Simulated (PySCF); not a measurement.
# C₃H₆BF₃N₂: runs on many settings

Aim: see how C₃H₆BF₃N₂ (`CC#[N+][B@H-](N)C(F)(F)F`) answers to the choice of functional, basis, grid and SCF options, and what happens with inputs that are wrong on purpose.

Programs: PySCF 2.14.0, with density-fitted response routines of our own. Each step states its level of theory. These are calculated values for one molecule in the gas phase, unless marked as measured. Atoms count from 0, in the outputs and in this text.

### Step 1. Starting geometry

15 atoms, charge 0, multiplicity 1; geometry from: GFN2-xTB.

Bonds of the start (Å): C0–C1 1.43, C1–N2 1.15, B3–N4 1.38, B3–C5 1.62, C5–F6 1.36, C5–F7 1.36, C5–F8 1.36, C0–H9 1.09, C0–H10 1.09, C0–H11 1.09, B3–H12 1.17, N4–H13 1.00, N4–H14 1.01.

The optimised geometry no longer has the bonds of the starting formula, so what follows describes that rearranged structure.

### Step 2. Nuclear shieldings: PBE0/pcSseg-1

The job: settings as JSON, then the geometry in Å.

```
{"job": {"kind": "nmr", "xc": "PBE0", "basis": "pcSseg-1"}, "charge": 0, "multiplicity": 1}
C     -2.602690    -0.677357    -0.568257
C     -1.637817     0.219383    -0.013083
N     -0.858000     0.932356     0.428372
B      1.280635     0.530278     0.896946
N      1.902368     1.635337     0.359736
C      1.284028    -0.795538    -0.038565
F      1.038570    -0.555361    -1.354884
F      2.486693    -1.419623    -0.020410
F      0.387591    -1.755608     0.302380
H     -3.312812    -0.974118     0.202276
H     -3.130472    -0.192684    -1.388557
H     -2.081871    -1.560156    -0.939190
H      1.066390     0.413242     2.036364
H      2.031143     2.495693     0.862894
H      2.141831     1.712146    -0.615279
```

Method: GIAO PBE0/pcSseg-1 NMR shielding, non-relativistic, gas phase.

Launch:

```bash
OMP_NUM_THREADS=1 python probes_run.py task.json out
```

One launch serves the whole session: the jobs run in the order shown.

Output:

```text
coarse grid: 13448 points
cycle   1  E = -550.9865951512  dE =  1.124e+00  |g| = 9.355e-01  |ddm| = 3.311e+00
cycle   2  E = -550.7779089770  dE =  2.087e-01  |g| = 1.454e+00  |ddm| = 1.255e+00
cycle   3  E = -551.1340873047  dE = -3.562e-01  |g| = 2.426e-01  |ddm| = 8.373e-01
cycle   4  E = -551.1447968762  dE = -1.071e-02  |g| = 9.086e-02  |ddm| = 1.778e-01
cycle   5  E = -551.1464333251  dE = -1.636e-03  |g| = 1.899e-02  |ddm| = 6.677e-02
cycle   6  E = -551.1465185511  dE = -8.523e-05  |g| = 2.926e-03  |ddm| = 1.641e-02
cycle   7  E = -551.1465199203  dE = -1.369e-06  |g| = 1.396e-03  |ddm| = 2.304e-03
final grid: 133864 points
cycle   8  E = -551.2133024144  dE = -5.420e-05  |g| = 8.100e-03  |ddm| = 2.645e-02
cycle   9  E = -551.2132966583  dE =  5.756e-06  |g| = 1.037e-02  |ddm| = 1.137e-02
cycle  10  E = -551.2133159810  dE = -1.932e-05  |g| = 1.049e-03  |ddm| = 5.670e-03
cycle  11  E = -551.2133161696  dE = -1.886e-07  |g| = 3.975e-04  |ddm| = 8.259e-04
cycle  12  E = -551.2133161883  dE = -1.874e-08  |g| = 2.739e-04  |ddm| = 3.621e-04
cycle  13  E = -551.2133162037  dE = -1.537e-08  |g| = 2.665e-05  |ddm| = 1.709e-04
cycle  14  E = -551.2133162038  dE = -1.339e-10  |g| = 1.045e-05  |ddm| = 2.222e-05
converged SCF energy = -551.2133162038

GIAO shielding tensors (ppm)
atom      isotropic    diamagn.    paramagn.     s11        s22        s33       span
  0 C      185.293     251.483     -66.189    175.876    179.642    200.362     24.485
  1 C       58.347     269.148    -210.801    -56.257    -45.108    276.406    332.663
  2 N      -15.818     341.917    -357.735   -186.304   -171.919    310.770    497.073
  3 B       77.524     192.825    -115.302     35.201     78.070    119.299     84.098
  4 N      177.439     315.806    -138.368    102.118    203.497    226.701    124.583
  5 C       47.124     244.358    -197.233     38.908     49.781     52.683     13.775
  6 F      262.790     479.270    -216.480    161.077    274.370    352.923    191.845
  7 F      254.126     472.074    -217.948    153.323    273.396    335.659    182.336
  8 F      257.563     478.765    -221.202    158.493    264.313    349.882    191.388
  9 H       29.743      27.289       2.455     24.994     27.179     37.057     12.063
 10 H       29.770      27.548       2.222     25.009     27.210     37.090     12.082
 11 H       29.391      31.139      -1.748     23.957     29.566     34.651     10.694
 12 H       27.301      30.261      -2.960     26.333     26.969     28.600      2.266
 13 H       28.460      29.039      -0.579     23.401     25.296     36.682     13.281
 14 H       28.352      31.431      -3.079     23.069     27.990     33.996     10.927
```

Wall time 39 s (1 thread of Intel Xeon Platinum 8488C, shared host); peak memory 0.81 GiB.

The references, computed at this level on geometries of the same kind, shield at (ppm): 1H TMS 31.72, 13C TMS 186.9, 19F CFCl3 170.9, 15N NH3 267.7, 11B BF3·OEt2 100.1. Their shielding less the atom's gives the shift. The references are single molecules in the gas phase, so shifts against H2O, NH3, PH3, H3PO4 or CFCl3 are not on the usual liquid scales and can be off by tens of ppm. Each atom is listed at this fixed geometry, with no averaging over motion; a spectrum would average atoms that exchange fast.

```tsv
atoms	σ (ppm)	δ (ppm)
C5	47.1	139.8
C1	58.3	128.6
C0	185.3	1.6
H12	27.30	4.42
H14	28.35	3.37
H13	28.46	3.26
H11	29.39	2.33
H9	29.74	1.97
H10	29.77	1.95
N2	-15.8	283.5
N4	177.4	90.3
B3	77.5	22.5
F7	254.1	-83.2
F8	257.6	-86.6
F6	262.8	-91.8
```

Charges from the same density, by scheme (e):

```tsv
atoms	Mulliken	IAO	Hirshfeld	ESP fit
C0	-0.21	-0.46	-0.07	-0.58
C1	0.11	0.20	0.12	0.44
N2	-0.37	-0.21	-0.15	-0.40
B3	0.29	0.07	0.08	0.25
N4	-0.45	-0.54	-0.24	-0.88
C5	0.63	0.68	0.19	0.38
F6	-0.31	-0.30	-0.12	-0.18
F7	-0.29	-0.29	-0.12	-0.18
F8	-0.31	-0.30	-0.11	-0.20
```

Mayer bond orders: C0–C1 1.05, C1–N2 2.90, N2–B3 0.10, B3–N4 1.36, B3–C5 0.88, C5–F6 0.93, C5–F7 0.96, C5–F8 0.92.

The fields below are evaluated on a grid from the run's orbitals.

Frontier orbitals at PBE0/pcSseg-1, with the share of their density that lies nearest to each atom:

```tsv
orbital	energy (eV)	lies on
HOMO	-7.91	N4 61 %; B3 9 %; N2 9 %
LUMO	-0.15	C1 29 %; N2 21 %; B3 17 %
```

ELF in a plane through or near 7 of the atoms.

Values, 10 rows by 14 columns:
```
0.00 0.00 0.00 0.00 0.00 0.00 0.00 0.00 0.00 0.00 0.00 0.00 0.00 0.00
0.00 0.00 0.00 0.00 0.00 0.00 0.00 0.00 0.00 0.00 0.00 0.00 0.00 0.00
0.00 0.00 0.00 0.48 0.32 0.01 0.03 0.34 0.21 0.03 0.00 0.00 0.00 0.00
0.00 0.00 0.11 0.97 0.94 0.43 0.26 0.84 0.76 0.44 0.07 0.06 0.00 0.00
0.00 0.00 0.14 0.69 0.30 0.90 0.16 0.73 0.24 0.91 0.44 0.45 0.03 0.00
0.00 0.00 0.08 0.68 0.54 0.59 0.73 0.02 0.26 0.61 0.78 0.24 0.02 0.00
0.00 0.00 0.00 0.00 0.22 0.47 0.27 0.35 0.13 0.80 0.99 0.29 0.00 0.00
0.00 0.00 0.00 0.10 0.80 0.59 0.12 0.50 0.21 0.00 0.03 0.00 0.00 0.00
0.00 0.00 0.00 0.00 0.14 0.42 0.06 0.01 0.00 0.00 0.00 0.00 0.00 0.00
0.00 0.00 0.00 0.00 0.00 0.00 0.00 0.00 0.00 0.00 0.00 0.00 0.00 0.00
```
The map spans 11.9 Å across and 9.6 Å up, centred on the molecule. Atoms in the plane (x, y in Å): C0 (2.7, 0.2), C1 (1.4, 0.8), N4 (-2.4, 0.8), C5 (-0.9, -1.2), F7 (-1.8, -2.2), H11 (2.6, -0.8), H13 (-2.9, 1.7).

log10 of the density (e/Å³) in the same plane.

Ten even steps from ' ' (-4.0) to '@' (1.4):
```
                                                        
                                                        
                                                        
            ........    ....::::::....                  
        ..::--====--::::----======----::....            
        ::==++++++====--==++++++++====----::::..        
      ..--++**####**++++++**####****++++====----::      
      ::--++**##%%##**++++##%%%%####******++++--::..    
      ::--++**##@@%%##**++**####%%%%########**==--::    
      ..--==**########****++****######%%@@##**==--::    
      ..::==++++******##****++++++****####**++==--..    
        ..--====++**######**++++==++**####**++--::..    
          ..--==++**##%%%%##****++==++****++==::..      
          ..--++**%%%%########**++==========--..        
          ..--++##@@@@##**++**++==--::::::::..          
          ..--++**####**++======--..                    
            ..--==++++==--::::::                        
              ..::------::                              
                                                        
                                                        
```
The map spans 11.9 Å across and 9.6 Å up, centred on the molecule. Atoms in the plane (x, y in Å): C0 (2.7, 0.2), C1 (1.4, 0.8), N4 (-2.4, 0.8), C5 (-0.9, -1.2), F7 (-1.8, -2.2), H11 (2.6, -0.8), H13 (-2.9, 1.7).

On the surface of density 0.002 e/bohr³ the electrostatic potential runs from -1.11 V near N2 to 1.55 V near H10.

### Step 3. TDDFT and polarisability: PBE0/def2-SVPD

Same as in step 2 but for these lines:

```diff
@@ -1,2 +1,2 @@
-{"job": {"kind": "nmr", "xc": "PBE0", "basis": "pcSseg-1"}, "charge": 0, "multiplicity": 1}
+{"job": {"kind": "uv", "xc": "PBE0", "basis": "def2-SVPD", "nstates": 6, "ntriplets": 2}, "charge": 0, "multiplicity": 1}
 C     -2.602690    -0.677357    -0.568257
```

Level: TDDFT PBE0/def2-SVPD, vertical, gas phase, core orbitals frozen in the response.

Output:

```text
coarse grid: 13448 points
cycle   1  E = -550.6614001377  dE =  1.062e+00  |g| = 8.822e-01  |ddm| = 5.409e+00
cycle   2  E = -550.4589533009  dE =  2.024e-01  |g| = 1.379e+00  |ddm| = 2.002e+00
cycle   3  E = -550.8001159981  dE = -3.412e-01  |g| = 2.407e-01  |ddm| = 1.321e+00
cycle   4  E = -550.8113117306  dE = -1.120e-02  |g| = 8.131e-02  |ddm| = 2.887e-01
cycle   5  E = -550.8126321460  dE = -1.320e-03  |g| = 1.803e-02  |ddm| = 9.557e-02
cycle   6  E = -550.8127124930  dE = -8.035e-05  |g| = 2.671e-03  |ddm| = 2.995e-02
cycle   7  E = -550.8127136680  dE = -1.175e-06  |g| = 1.328e-03  |ddm| = 4.234e-03
final grid: 133864 points
cycle   8  E = -550.8802870096  dE = -4.521e-05  |g| = 8.329e-03  |ddm| = 8.854e-02
cycle   9  E = -550.8802791222  dE =  7.887e-06  |g| = 1.093e-02  |ddm| = 2.034e-02
cycle  10  E = -550.8803013584  dE = -2.224e-05  |g| = 1.088e-03  |ddm| = 9.564e-03
cycle  11  E = -550.8803015704  dE = -2.121e-07  |g| = 4.759e-04  |ddm| = 1.613e-03
cycle  12  E = -550.8803016093  dE = -3.889e-08  |g| = 2.322e-04  |ddm| = 6.360e-04
cycle  13  E = -550.8803016206  dE = -1.129e-08  |g| = 2.279e-05  |ddm| = 2.423e-04
cycle  14  E = -550.8803016207  dE = -8.242e-11  |g| = 1.210e-05  |ddm| = 3.953e-05
converged SCF energy = -550.8803016207

Static polarisability (au): isotropic 68.708, principal 57.846 61.238 87.039

Singlet excitations
state   eV       nm        f      main configurations
  1   6.6114    187.5   0.12723   H->L 0.95
  2   7.2386    171.3   0.00563   H-1->L 0.76, H->L+2 0.12
  3   7.2521    171.0   0.04174   H->L+2 0.79, H-1->L 0.11
  4   7.3683    168.3   0.04810   H->L+1 0.48, H->L+3 0.47
  5   7.6815    161.4   0.00930   H-2->L 0.38, H-3->L 0.30, H-1->L 0.09
  6   7.7262    160.5   0.00793   H->L+3 0.45, H->L+1 0.45

Triplet excitations (Tamm-Dancoff, eV): 5.5721 6.3481
```

It took 64 s on 1 thread of Intel Xeon Platinum 8488C, shared host; peak memory 0.92 GiB.

The orbitals next to the gap, with their largest atomic shares:

```tsv
orbital	eV	atoms
HOMO−3	-10.13	N2 44 %, C1 29 %, C0 8 %
HOMO−2	-9.94	N2 39 %, C1 27 %, C0 7 %
HOMO−1	-9.10	B3 27 %, C5 16 %, H12 16 %
HOMO	-7.98	N4 62 %, B3 12 %, N2 10 %
LUMO	-0.36	C1 24 %, N2 24 %, B3 18 %
LUMO+1	0.35	C0 30 %, C1 18 %, H10 12 %
LUMO+2	0.44	N2 35 %, C1 31 %, C0 15 %
```

With each of the 6 states as a Gaussian band of 0.4 eV half-width at 1/e, the curve within the window shown has maxima at 186 nm (ε 5,400), 170 nm (ε 4,300) L/(mol cm). Beyond the last state computed it falls off for lack of states. The curve at chosen wavelengths:

nm, ε (L/mol/cm) and a bar:
```
      154        537 
      156        909 ##
      158       1414 #####
      160       2037 #########
      162       2723 ##############
      164       3382 ##################
      166       3907 #####################
      168       4219 #######################
      170       4308 #######################
      172       4241 #######################
      174       4143 ######################
      176       4136 ######################
      178       4289 #######################
      181       4771 ##########################
      183       5120 #############################
      185       5347 ##############################
      187       5359 ##############################
      189       5118 #############################
      191       4646 ##########################
      193       4010 ######################
      195       3295 #################
      197       2583 #############
      199       1937 #########
      201       1393 #####
      203        963 ###
      205        642 #
```

Leading natural transition orbitals of singlet state 1: the hole lies on N4 57 %; N2 12 %; B3 8 %; the particle on C1 29 %; N2 22 %; B3 14 %.

Further results of this job:

```tsv
property	computed
dipole moment (D)	3.99
polarisability (Å³)	10.18
HOMO–LUMO gap (eV)	7.61
−ε(HOMO) (eV)	7.98
```

[end of part 1 of 2]
